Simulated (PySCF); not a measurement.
# triplet TiO2: levels of theory compared

Aim: a comparison of 6 runs (U-revPBE/aug-cc-pVDZ, UB3LYP/aug-cc-pVDZ, UCAM-B3LYP/aug-cc-pVDZ, UM06-2X/aug-cc-pVDZ, USVWN5/aug-cc-pVDZ, UTPSS/aug-cc-pVDZ) of triplet TiO2. The job is set up through a Python script.

The results are computed with PySCF 2.14.0.

1 further run of the same task is left out (set aside as unsound or not needed).

**1. Starting point**

TiO2: 3 atoms, total charge 0, spin state triplet. As SMILES of the parent species, `[O]=[Ti]=[O]`. The shape is that of a PBE0-D4/def2-TZVP optimisation. That shape belongs to the parent species and isn't relaxed for this state.

Bond lengths: O1–Ti2 1.628 Å, Ti2–O3 1.628 Å. Angles: O1–Ti2–O3 111.8°.

**2. A single-point energy at U-revPBE/aug-cc-pVDZ (run 1)**

The input, input.py:

```python
from pyscf import gto, dft

system = gto.M(
    atom='O 0.921000 0.928800 0.444600; Ti 0.135000 -0.492000 0.331600; O -1.056100 -0.436800 -0.776200',
    verbose=3,
    basis='aug-cc-pvdz',
    max_memory=1860,
    spin=2,
)

mf = dft.UKS(system, xc='revpbe')
mf.conv_tol = 1e-10
mf.grids.level = 5
mf.kernel()
if not mf.converged:
    mf = mf.newton().run(mf.mo_coeff, mf.mo_occ)

e_tot = mf.e_tot
print('E(%s) = %.9f' % ('REVPBE', e_tot))
```

Command:

```
OMP_NUM_THREADS=1 python input.py
```

The program printed:

```text
WARN: HOMO -0.182124541841309 >= LUMO -0.427223258058402

WARN: HOMO -0.0995089725648688 >= LUMO -0.136088577835568

WARN: HOMO -0.102733330618306 >= LUMO -0.146467652919407

WARN: HOMO -0.178540214594451 >= LUMO -0.27551871427021

WARN: HOMO -0.150594379751534 >= LUMO -0.243817317250571

WARN: HOMO -0.150769636171274 >= LUMO -0.246001718848293

WARN: HOMO -0.153169107182978 >= LUMO -0.248776229886019

WARN: HOMO -0.154081434875001 >= LUMO -0.24989605471708

WARN: HOMO -0.154788149244769 >= LUMO -0.250492805188494

WARN: HOMO -0.154859916626837 >= LUMO -0.250652626919487

WARN: HOMO -0.15487537136078 >= LUMO -0.250648449999636

WARN: HOMO -0.154888927507542 >= LUMO -0.250665101631049

WARN: HOMO -0.154891640646781 >= LUMO -0.250667967400803

WARN: HOMO -0.154891369305321 >= LUMO -0.250667681820868

WARN: HOMO -0.154890431265512 >= LUMO -0.250667070830614

converged SCF energy = -999.793510516529  <S^2> = 2.0077993  2S+1 = 3.005195
E(REVPBE) = -999.793510517
```

Wall time 26 s (1 thread of Arm Neoverse V2, shared host); peak memory 0.54 GiB.

**3. A single-point energy at UB3LYP/aug-cc-pVDZ (run 2)**

The input, calc.py:

```python
from pyscf import gto, dft

mol = gto.M(
    atom='''
O    0.921000   0.928800   0.444600
Ti   0.135000  -0.492000   0.331600
O   -1.056100  -0.436800  -0.776200
''',
    spin=2,
    basis='aug-cc-pvdz',
    max_memory=1860,
    verbose=4,
    charge=0,
)

mf = dft.UKS(mol)
mf.xc = 'b3lyp'
mf.grids.level = 5
mf.conv_tol = 1e-10
mf.kernel()
if not mf.converged:
    mf = mf.newton().run(mf.mo_coeff, mf.mo_occ)

e_tot = mf.e_tot
print('E = %.10f Eh' % e_tot)
```

Command:

```
OMP_NUM_THREADS=1 python calc.py
```

The program printed:

```text
PySCF version 2.14.0

[INPUT] num. atoms = 3
[INPUT] num. electrons = 38
[INPUT] charge = 0
[INPUT] spin (= nelec alpha-beta = 2S) = 2
[INPUT] symmetry False subgroup None
[INPUT] Mole.unit = angstrom
[INPUT] Symbol           X                Y                Z      unit          X                Y                Z       unit  Magmom
[INPUT]  1 O      0.921000000000   0.928800000000   0.444600000000 AA    1.740437760724   1.755177624496   0.840172234982 Bohr   0.0
[INPUT]  2 Ti     0.135000000000  -0.492000000000   0.331600000000 AA    0.255113026816  -0.929745253286   0.626633182906 Bohr   0.0
[INPUT]  3 O     -1.056100000000  -0.436800000000  -0.776200000000 AA   -1.995739760153  -0.825432371210  -1.466805417887 Bohr   0.0

nuclear repulsion = 127.0099190701
number of shells = 27
number of NR pGTOs = 208
number of NR cGTOs = 105
basis = aug-cc-pvdz
ecp = {}

[... 40 lines left out ...]
[... the frontier-level lines of each cycle are left out ...]
[... 15 lines left out ...]
[... 11 lines left out ...]
[... 11 lines left out ...]
[... 11 lines left out ...]
[... 11 lines left out ...]
[... 5 lines left out ...]

cycle= 14 E= -999.926074975942  delta_E= -1.72e-09  |g|= 1.31e-05  |ddm|= 0.000334


cycle= 15 E= -999.926074976144  delta_E= -2.01e-10  |g|= 8.2e-06  |ddm|= 6.38e-05


cycle= 16 E= -999.926074976325  delta_E= -1.81e-10  |g|= 4.58e-06  |ddm|= 0.000116


cycle= 17 E= -999.926074976369  delta_E= -4.46e-11  |g|= 2.83e-06  |ddm|= 7.07e-05


Extra cycle  E= -999.926074976338  delta_E= 3.14e-11  |g|= 9.77e-06  |ddm|= 4.67e-05
converged SCF energy = -999.926074976338  <S^2> = 2.025203  2S+1 = 3.0167552
E = -999.9260749763 Eh
```

It took 33 s on 1 thread of Arm Neoverse V2, shared host; peak memory 0.54 GiB.

Runs 3 to 5 aren't shown in full; the table further down has their settings and results.

**4. The energy at UTPSS/aug-cc-pVDZ (run 6)**

The input, input.py:

```python
from pyscf import gto, dft

mol = gto.Mole()
mol.atom = 'O 0.921000 0.928800 0.444600; Ti 0.135000 -0.492000 0.331600; O -1.056100 -0.436800 -0.776200'
mol.basis = 'aug-cc-pvdz'
mol.max_memory = 1860
mol.spin = 2
mol.verbose = 4
mol.build()

mf = dft.UKS(mol, xc='tpss')
mf.grids.level = 5
mf.conv_tol = 1e-10
mf.kernel()
if not mf.converged:
    mf = mf.newton().run(mf.mo_coeff, mf.mo_occ)

energy = mf.e_tot
print('Final energy', energy)
```

Command:

```
OMP_NUM_THREADS=1 python input.py
```

The program printed:

```text
PySCF version 2.14.0

[INPUT] num. atoms = 3
[INPUT] num. electrons = 38
[INPUT] charge = 0
[INPUT] spin (= nelec alpha-beta = 2S) = 2
[INPUT] symmetry False subgroup None
[INPUT] Mole.unit = angstrom
[INPUT] Symbol           X                Y                Z      unit          X                Y                Z       unit  Magmom
[INPUT]  1 O      0.921000000000   0.928800000000   0.444600000000 AA    1.740437760724   1.755177624496   0.840172234982 Bohr   0.0
[INPUT]  2 Ti     0.135000000000  -0.492000000000   0.331600000000 AA    0.255113026816  -0.929745253286   0.626633182906 Bohr   0.0
[INPUT]  3 O     -1.056100000000  -0.436800000000  -0.776200000000 AA   -1.995739760153  -0.825432371210  -1.466805417887 Bohr   0.0

nuclear repulsion = 127.0099190701
number of shells = 27
number of NR pGTOs = 208
number of NR cGTOs = 105
basis = aug-cc-pvdz
ecp = {}

[... 35 lines left out ...]
[... the frontier-level lines of each cycle are left out ...]
[... 5 lines left out ...]
[... 5 lines left out ...]
[... 5 lines left out ...]
[... 5 lines left out ...]
[... 5 lines left out ...]
[... 5 lines left out ...]
[... 5 lines left out ...]
[... 5 lines left out ...]
[... 5 lines left out ...]
[... 5 lines left out ...]

cycle= 11 E= -999.986224119394  delta_E= -1.61e-07  |g|= 0.000185  |ddm|= 0.0024


cycle= 12 E= -999.986224141695  delta_E= -2.23e-08  |g|= 3.04e-05  |ddm|= 0.00157


cycle= 13 E= -999.986224142396  delta_E= -7.01e-10  |g|= 7.48e-06  |ddm|= 0.000388


cycle= 14 E= -999.986224142452  delta_E= -5.64e-11  |g|= 1.17e-06  |ddm|= 6.46e-05


Extra cycle  E= -999.986224142442  delta_E= 1.02e-11  |g|= 9.75e-07  |ddm|= 7.21e-06
converged SCF energy = -999.986224142442  <S^2> = 2.0111703  2S+1 = 3.0074376
Final energy -999.986224142442
```

Wall time 59 s (1 thread of Arm Neoverse V2, shared host); peak memory 0.58 GiB.

**5. The series**

| run | level | energy (Eh) | dipole moment (D) | HOMO energy (eV) | ⟨S²⟩ | wall time |
| --- | --- | --- | --- | --- | --- | --- |
| 1 | U-revPBE/aug-cc-pVDZ | -999.793511 | 3.11 | -4.21 | 2.008 | 26 s |
| 2 | UB3LYP/aug-cc-pVDZ | -999.926075 | 3.73 | -5.18 | 2.025 | 33 s |
| 3 | UCAM-B3LYP/aug-cc-pVDZ | -999.883862 | 4.10 | -6.61 | 2.039 | 85 s |
| 4 | UM06-2X/aug-cc-pVDZ | -999.780132 | 3.54 | -6.68 | 2.050 | 89 s |
| 5 | USVWN5/aug-cc-pVDZ | -996.846330 | 2.98 | -4.40 | 2.004 | 18 s |
| 6 | UTPSS/aug-cc-pVDZ | -999.986224 | 3.56 | -4.22 | 2.011 | 59 s |

**6. What came out**

| quantity | value |
| --- | --- |
| run 6: total energy | -999.98622 Eh |
| run 6: dipole moment | 3.56 D |
| run 6: HOMO energy (highest over α and β) | -4.22 eV |
| run 6: ⟨S²⟩ | 2.011 |

In words: The dipole moment (its size) runs from 2.98 D (USVWN5/aug-cc-pVDZ) to 4.10 D (UCAM-B3LYP/aug-cc-pVDZ). Totals of different functionals can't be ranked against each other. All runs together took 5.2 min, the longest 89 s.
